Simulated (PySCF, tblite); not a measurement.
# C4H8BBrO2: geometry, infrared bands and NMR shifts

Wanted: the infrared bands and NMR shifts of C4H8BBrO2 (`BrB1CCOCCO1`), by calculation.

Computed with tblite 0.8.0 and PySCF 2.14.0, with density-fitted response routines of our own, on a single molecule in the gas phase. Atoms count from 0, in the outputs and in this text.

## (1) The molecule as given

16 atoms, charge 0, multiplicity 1; geometry from: force field or distance geometry start.

Bonds of the start (Å): Br0–B1 2.02, B1–C2 1.58, C2–C3 1.53, C3–O4 1.37, O4–C5 1.37, C5–C6 1.50, C6–O7 1.37, O7–B1 1.43, C2–H8 1.10, C2–H9 1.11, C3–H10 1.09, C3–H11 1.12, C5–H12 1.12, C5–H13 1.13, C6–H14 1.11, C6–H15 1.12.

## (2) Relaxing the molecule with GFN2-xTB

The job: settings as JSON, then the geometry in Å.

```
{"job": {"kind": "relax", "xc": "GFN2-xTB", "basis": "xTB"}, "charge": 0, "multiplicity": 1}
Br    -0.495100    -1.119500     2.570000
B     -0.403300    -1.335100     0.564400
C     -1.561300    -0.519500    -0.127600
C     -1.172200     0.945200     0.109900
O     -0.116700     1.167800    -0.736700
C      1.106300     0.791300    -0.236700
C      1.540400    -0.591600    -0.608700
O      0.896000    -1.614100     0.027200
H     -2.543100    -0.766700     0.308000
H     -1.543800    -0.640000    -1.227200
H     -2.023800     1.618800    -0.003800
H     -0.878400     1.006300     1.194100
H      1.161600     0.990000     0.864300
H      1.871200     1.475100    -0.702400
H      1.539600    -0.731400    -1.711300
H      2.615000    -0.667700    -0.294800
```

Run with:

```
$ OMP_NUM_THREADS=1 python probes_run.py task.json out
```

One launch serves the whole session: the jobs run in the order shown.

Log:

```text
step      E/eV     max force
  0    -710.83669    3.721
  1    -711.21055    1.041
  2    -711.30939    0.862
  3    -711.40461    1.011
  4    -711.48157    0.812
  5    -711.53336    0.854
  6    -711.60924    0.683
  7    -711.66514    0.660
  8    -711.71951    0.535
  9    -711.76920    0.559
 10    -711.82755    0.639
 11    -711.89020    0.651
 12    -711.94725    0.665
 13    -711.99348    0.535
 14    -712.03369    0.534
 15    -712.07077    0.508
 16    -712.10261    0.418
 17    -712.13164    0.398
 18    -712.15787    0.446
 19    -712.17771    0.403
 20    -712.18975    0.300
 21    -712.19461    0.316
 22    -712.20146    0.176
 23    -712.20587    0.178
 24    -712.21061    0.203
 25    -712.21280    0.156
 26    -712.21429    0.090
 27    -712.21522    0.069
 28    -712.21636    0.083
 29    -712.21782    0.094
 30    -712.21970    0.108
 31    -712.22157    0.132
 32    -712.22308    0.125
 33    -712.22430    0.088
 34    -712.22548    0.071
 35    -712.22654    0.084
 36    -712.22736    0.068
 37    -712.22803    0.063
 38    -712.22873    0.071
 39    -712.22959    0.078
 40    -712.23063    0.100
 41    -712.23182    0.091
 42    -712.23307    0.076
 43    -712.23436    0.103
 44    -712.23567    0.116
 45    -712.23693    0.104
 46    -712.23813    0.077
 47    -712.23926    0.090
 48    -712.24024    0.090
 49    -712.24101    0.072
 50    -712.24154    0.046
 51    -712.24188    0.035
 52    -712.24211    0.035
 53    -712.24230    0.029
 54    -712.24247    0.028
 55    -712.24261    0.024
 56    -712.24274    0.024
 57    -712.24283    0.020
 58    -712.24289    0.015
 59    -712.24293    0.015
 60    -712.24296    0.014
 61    -712.24299    0.013
 62    -712.24302    0.012
 63    -712.24305    0.012
 64    -712.24307    0.011
 65    -712.24309    0.013
 66    -712.24312    0.015
 67    -712.24316    0.014
 68    -712.24323    0.022
 69    -712.24331    0.031
 70    -712.24339    0.027
 71    -712.24348    0.019
 72    -712.24354    0.015
 73    -712.24358    0.014
 74    -712.24361    0.014
 75    -712.24363    0.011
 76    -712.24364    0.011
 77    -712.24365    0.009
```

Along the way: (not every step is listed)

```csv
step,energy from step 0 (eV),largest force (eV/Å)
0,0.0000,3.7211
1,-0.3739,1.0408
2,-0.4727,0.8618
3,-0.5679,1.0113
4,-0.6449,0.8120
5,-0.6967,0.8542
6,-0.7726,0.6831
7,-0.8284,0.6596
8,-0.8828,0.5353
14,-1.1970,0.5339
20,-1.3531,0.3000
26,-1.3776,0.0900
32,-1.3864,0.1248
38,-1.3920,0.0707
44,-1.3990,0.1157
50,-1.4049,0.0458
56,-1.4061,0.0244
62,-1.4063,0.0116
68,-1.4065,0.0220
72,-1.4069,0.0151
73,-1.4069,0.0137
74,-1.4069,0.0136
75,-1.4069,0.0111
76,-1.4070,0.0108
77,-1.4070,0.0086
```

Distances of close pairs at the start and the end, largest changes first:

```csv
bond,before (Å),after (Å),change (Å)
Br0–B1,2.019,1.895,-0.124
B1–O7,1.433,1.326,-0.108
C6–O7,1.366,1.412,+0.047
C3–O4,1.371,1.412,+0.041
C5–C6,1.496,1.532,+0.036
C5–H13,1.127,1.093,-0.034
O4–C5,1.374,1.404,+0.031
C6–H15,1.122,1.093,-0.029
```

The end geometry stands in the next job.

## (3) Harmonic vibrations with GFN2-xTB

The job: settings as JSON, then the geometry in Å.

```
{"job": {"kind": "ir", "xc": "GFN2-xTB", "basis": "xTB"}, "charge": 0, "multiplicity": 1}
Br    -0.788463    -2.617897     2.118104
B     -0.349034    -1.350870     0.778679
C     -1.491405    -0.460903     0.104971
C     -1.145579     1.032987    -0.017871
O     -0.047153     1.308640    -0.861673
C      1.214422     0.972821    -0.343798
C      1.568213    -0.511629    -0.482695
O      0.943062    -1.330808     0.483201
H     -2.435595    -0.536198     0.649412
H     -1.683568    -0.838189    -0.906773
H     -1.981270     1.570407    -0.473118
H     -0.960999     1.455118     0.982704
H      1.290125     1.265459     0.714338
H      1.933633     1.553563    -0.927248
H      1.281289    -0.856062    -1.482443
H      2.644724    -0.647495    -0.347202
```

Log:

```text
mode    cm-1     km/mol
  1      62.7      9.06
  2     137.3      1.78
  3     179.8      4.89
  4     200.7      3.65
  5     261.6      1.81
  6     328.8      1.16
  7     392.2      8.01
  8     411.5     20.05
  9     472.9     13.07
 10     536.5     10.45
 11     637.5     33.82
 12     795.5      4.20
 13     873.6      4.96
 14     899.3     10.39
 15     919.7    101.52
 16     951.2     26.57
 17     996.7     27.38
 18    1052.8     63.07
 19    1064.9     32.35
 20    1071.3      2.27
 21    1112.3     49.00
 22    1160.4      9.12
 23    1206.0     12.93
 24    1241.7     23.99
 25    1270.5     38.76
 26    1298.3    178.08
 27    1306.5     13.02
 28    1335.5     19.13
 29    1342.0     53.16
 30    1357.7    231.95
 31    1439.2      2.85
 32    1449.9     12.54
 33    1462.8      5.11
 34    1468.8      2.56
 35    2857.5     55.05
 36    2875.9     38.05
 37    2931.5     15.14
 38    2939.3     34.14
 39    2965.3      5.44
 40    2968.3     31.18
 41    2972.7     34.98
 42    2980.8     38.36
```

Which atoms move in the most intense modes:

```csv
cm⁻¹,km/mol,atoms
920,101.5,"B1 41 %, C3 19 %, H10 13 %"
1053,63.1,"C3 25 %, C2 20 %, C5 16 %"
1112,49.0,"O4 37 %, C5 24 %, C3 20 %"
1270,38.8,"H12 20 %, H13 16 %, H10 10 %"
1298,178.1,"C6 16 %, H15 15 %, H14 15 %, B1 13 %"
1342,53.2,"H11 32 %, H10 12 %"
1358,231.9,"B1 24 %, O7 21 %, H15 14 %, H11 11 %"
2858,55.0,H11 93 %
```

## (4) Nuclear shieldings: PBE0/pcSseg-1

Settings changed since step 3:

```diff
@@ -1,2 +1,2 @@
-{"job": {"kind": "ir", "xc": "GFN2-xTB", "basis": "xTB"}, "charge": 0, "multiplicity": 1}
+{"job": {"kind": "nmr", "xc": "PBE0", "basis": "pcSseg-1"}, "charge": 0, "multiplicity": 1}
 Br    -0.788463    -2.617897     2.118104
```

Method: GIAO PBE0/pcSseg-1 NMR shielding, non-relativistic, gas phase.

Log:

```text
coarse grid: 63368 points
cycle   1  E = -2905.6669986962  dE = -1.886e-02  |g| = 1.018e+00  |ddm| = 3.641e+00
cycle   2  E = -2905.5314532837  dE =  1.355e-01  |g| = 1.214e+00  |ddm| = 1.422e+00
cycle   3  E = -2905.7686761167  dE = -2.372e-01  |g| = 2.726e-01  |ddm| = 1.073e+00
cycle   4  E = -2905.7809310018  dE = -1.225e-02  |g| = 5.624e-02  |ddm| = 1.925e-01
cycle   5  E = -2905.7814680468  dE = -5.370e-04  |g| = 1.966e-02  |ddm| = 5.246e-02
cycle   6  E = -2905.7815367368  dE = -6.869e-05  |g| = 5.485e-03  |ddm| = 1.754e-02
cycle   7  E = -2905.7815418425  dE = -5.106e-06  |g| = 1.191e-03  |ddm| = 4.332e-03
final grid: 134512 points
cycle   8  E = -2905.7815529183  dE =  1.510e-07  |g| = 1.574e-03  |ddm| = 2.452e-03
cycle   9  E = -2905.7815524062  dE =  5.121e-07  |g| = 2.292e-03  |ddm| = 2.749e-03
cycle  10  E = -2905.7815534161  dE = -1.010e-06  |g| = 1.992e-04  |ddm| = 1.671e-03
cycle  11  E = -2905.7815534241  dE = -8.019e-09  |g| = 2.267e-05  |ddm| = 1.631e-04
cycle  12  E = -2905.7815534242  dE = -8.458e-11  |g| = 6.562e-06  |ddm| = 1.813e-05
converged SCF energy = -2905.7815534242

GIAO shielding tensors (ppm)
atom      isotropic    diamagn.    paramagn.     s11        s22        s33       span
  0 Br    2314.762    3124.996    -810.234   1828.999   2396.213   2719.074    890.075
  1 B       53.987     189.799    -135.813     26.089     53.912     81.960     55.871
  2 C      154.166     254.054     -99.888    137.804    151.529    173.165     35.361
  3 C      114.724     244.134    -129.410     85.063     94.260    164.849     79.786
  4 O      267.475     396.170    -128.695    231.971    281.075    289.378     57.407
  5 C      108.507     246.231    -137.724     86.204     98.360    140.957     54.753
  6 C      110.959     244.883    -133.924     86.642    103.441    142.794     56.152
  7 O      126.985     391.378    -264.393    -24.279    101.330    303.904    328.184
  8 H       30.087      30.357      -0.269     24.708     30.829     34.725     10.017
  9 H       29.905      30.816      -0.910     26.865     28.878     33.973      7.109
 10 H       27.506      29.076      -1.570     22.057     27.507     32.955     10.898
 11 H       28.213      30.337      -2.123     23.241     28.968     32.432      9.191
 12 H       28.227      30.118      -1.891     24.112     27.996     32.573      8.461
 13 H       27.546      28.741      -1.196     22.482     27.080     33.076     10.594
 14 H       27.189      29.442      -2.254     23.596     25.870     32.101      8.505
 15 H       27.439      28.214      -0.775     22.438     27.488     32.390      9.952
```

It took 68 s on 1 thread of Arm Neoverse V1, shared host; peak memory 1 GiB.

Shifts follow as δ = σ(reference) − σ, with reference shieldings (ppm) from runs at the same level and on the same kind of geometry: ¹H TMS 31.72, ¹³C TMS 186.9, ¹⁷O H2O 336.1, ¹¹B BF3·OEt2 100.1, ⁷⁹Br HBr 2622. The references are single molecules in the gas phase, so shifts against H2O, NH3, PH3, H3PO4 or CFCl3 are not on the usual liquid scales and can be off by tens of ppm. Atoms listed in one row are averaged.

```csv
atoms,environment,σ (ppm),δ (ppm),δ scaled to CDCl3
C5,sp3 CH2 bonded to O,108.5,78.4,74.6
C6,sp3 CH2 bonded to O,111.0,76.0,72.2
C3,sp3 CH2 bonded to O,114.7,72.2,68.6
C2,sp3 CH2 bonded to B,154.2,32.8,30.1
"H14, H15",hydrogen on an sp3 CH2 bonded to O,27.31,4.40,4.26
"H10, H11",hydrogen on an sp3 CH2 bonded to O,27.86,3.86,3.74
"H12, H13",hydrogen on an sp3 CH2 bonded to O,27.89,3.83,3.72
"H8, H9",hydrogen on an sp3 CH2 bonded to B,30.00,1.72,1.73
Br0,bromine bonded to B,2315,307,–
B1,"boron bonded to C, Br, O, in a 7-membered ring",54.0,46.1,–
O7,"oxygen bonded to C, B, in a 7-membered ring",127.0,209.1,–
O4,ether oxygen,267.5,68.6,–
```

The scaled column applies a straight-line fit of computed shieldings to shifts measured in CDCl3, with any fitted terms for Cl, Br or S neighbours (root-mean-square error 0.16 ppm for H, 1.9 ppm for C).

The run also stored atomic charges by several schemes (e):

```csv
atoms,Mulliken,IAO,Hirshfeld,ESP fit
Br0,-0.28,-0.06,-0.10,-0.17
B1,0.58,0.27,0.19,0.27
C2,-0.47,-0.45,-0.16,-0.10
C3,0.05,-0.04,0.01,0.21
O4,-0.51,-0.40,-0.15,-0.42
C5,0.01,-0.07,0.00,-0.02
C6,0.07,-0.07,0.01,0.20
O7,-0.45,-0.36,-0.17,-0.38
```

Mayer bond orders: Br0–B1 1.04, B1–C2 0.97, C2–C3 1.03, C3–O4 0.92, O4–C5 0.94, C5–C6 1.03, C6–O7 0.85, O7–B1 1.27.

Ring of atoms B1, C2, C3, O4, C5, C6, O7: NICS(0) -0.5, NICS(1) -1.0, NICS(1)zz 3.5 ppm (means of both faces).

Orbitals, density, ELF and potential are computed afterwards from the orbital file.

Frontier orbitals at PBE0/pcSseg-1, with the share of their density that lies nearest to each atom:

```csv
orbital,energy (eV),lies on
HOMO,-7.56,"O4 45 %; Br0 15 %; C2, C6 about 6 % each"
LUMO,-0.17,B1 49 %; O7 12 %; Br0 12 %
```

ELF in a plane through or near 10 of the atoms.

Ten even steps from ' ' (0.00) to '@' (1.00):
```
                                                        
                                                        
                                                        
                  ....                                  
                ++%%@@++      ....                      
              ==@@@@@@@@..  ==##**::                    
              ::%%@@@@@@==--%%%%%%::  --@@@@**..        
                ..++**--::%%**==##==++@@@@@@@@##        
        ==%%%%##==**%%##++++++**##..==@@@@@@@@++        
      ..@@@@@@@@@@::--##--    ..****##++--..            
      ..%%@@@@@@@@--::##==..  ..##@@%%++..              
          ::======##@@##==--==++++::..@@@@@@%%==        
                ..==::--..%%##++%%++**@@@@@@@@%%        
        --==++++++**##====##%%##%%::..##@@@@%%--        
      ..++**%%%%######==....**####::    ::::            
        ==**##%%%%%%##++..    ..::                      
        ::==**##%%%%##**::                              
          ..--==++++++==::                              
                ......                                  
                                                        
```
The map spans 10.4 Å across and 10.7 Å up, centred on the molecule. Atoms in the plane (x, y in Å): B1 (-0.8, -1.4), C2 (-1.5, 0.0), C3 (-0.8, 1.3), O4 (0.5, 1.5), C6 (1.5, -0.8), O7 (0.5, -1.6), H8 (-2.6, 0.0), H10 (-1.4, 2.1), H13 (2.4, 1.1), H15 (2.4, -1.3).

log10 of the density (e/Å³) in the same plane.

Ten even steps from '0' (-4.0) to '9' (1.2):
```
0000000000000000000000000000
0000000000000000000000000000
0000000000100000000000000000
0000000123332221100000000000
0000001234444333322110000000
0000012456665556544332210000
0000123467877788765554331000
0001234457798889877776542000
0012445667787777888876542000
0013457888876656788765432000
0013457788876656788765432000
0012345667777777798876542000
0002344566798889877877542000
0012445666777788866665432000
0013456677766666654433220000
0013456677665444432211000000
0012345566654433211000000000
0001234455443311000000000000
0000122333332100000000000000
0000111221100000000000000000
```
The map spans 10.4 Å across and 10.7 Å up, centred on the molecule. Atoms in the plane (x, y in Å): B1 (-0.8, -1.4), C2 (-1.5, 0.0), C3 (-0.8, 1.3), O4 (0.5, 1.5), C6 (1.5, -0.8), O7 (0.5, -1.6), H8 (-2.6, 0.0), H10 (-1.4, 2.1), H13 (2.4, 1.1), H15 (2.4, -1.3).

On the surface of density 0.002 e/bohr³ the electrostatic potential runs from -1.19 V near O4 to 1.11 V near H15.

## (5) Summary of results

```
                                                              quantity                       value
                             strongest single infrared mode (GFN2-xTB)       1358 cm⁻¹, 232 km/mol
                                          zero-point energy (GFN2-xTB)               77.5 kcal/mol
                                ¹³C shifts against TMS (PBE0/pcSseg-1)  78.4, 76.0, 72.2, 32.8 ppm
¹H shifts against TMS (PBE0/pcSseg-1, means over atoms taken as alike)  4.40, 3.86, 3.83, 1.72 ppm
                               ⁷⁹Br shifts against HBr (PBE0/pcSseg-1)                     307 ppm
                           ¹¹B shifts against BF3·OEt2 (PBE0/pcSseg-1)                    46.1 ppm
                                ¹⁷O shifts against H2O (PBE0/pcSseg-1)             209.1, 68.6 ppm
                                 surface potential, least and greatest          -1.19 V and 1.11 V
```

What this shows: The optimisation took 77 steps and gained 1.407 eV; among the close pairs (by a distance rule), Br0–B1 changed most, from 2.019 to 1.895 Å. All 42 modes are real, so the xTB geometry is a minimum. The strongest single mode, at 1358 cm⁻¹, is spread over many atoms; the largest shares are those of B1, O7. Unscaled tight-binding wavenumbers are off by several per cent, some by more. Its intensities can rank the bands wrongly. At PBE0/pcSseg-1: The largest span, 890 ppm, is at Br0, where the paramagnetic term is -810 ppm. Spin-orbit coupling is left out, which matters for shieldings and couplings at and beside the heavy atoms.
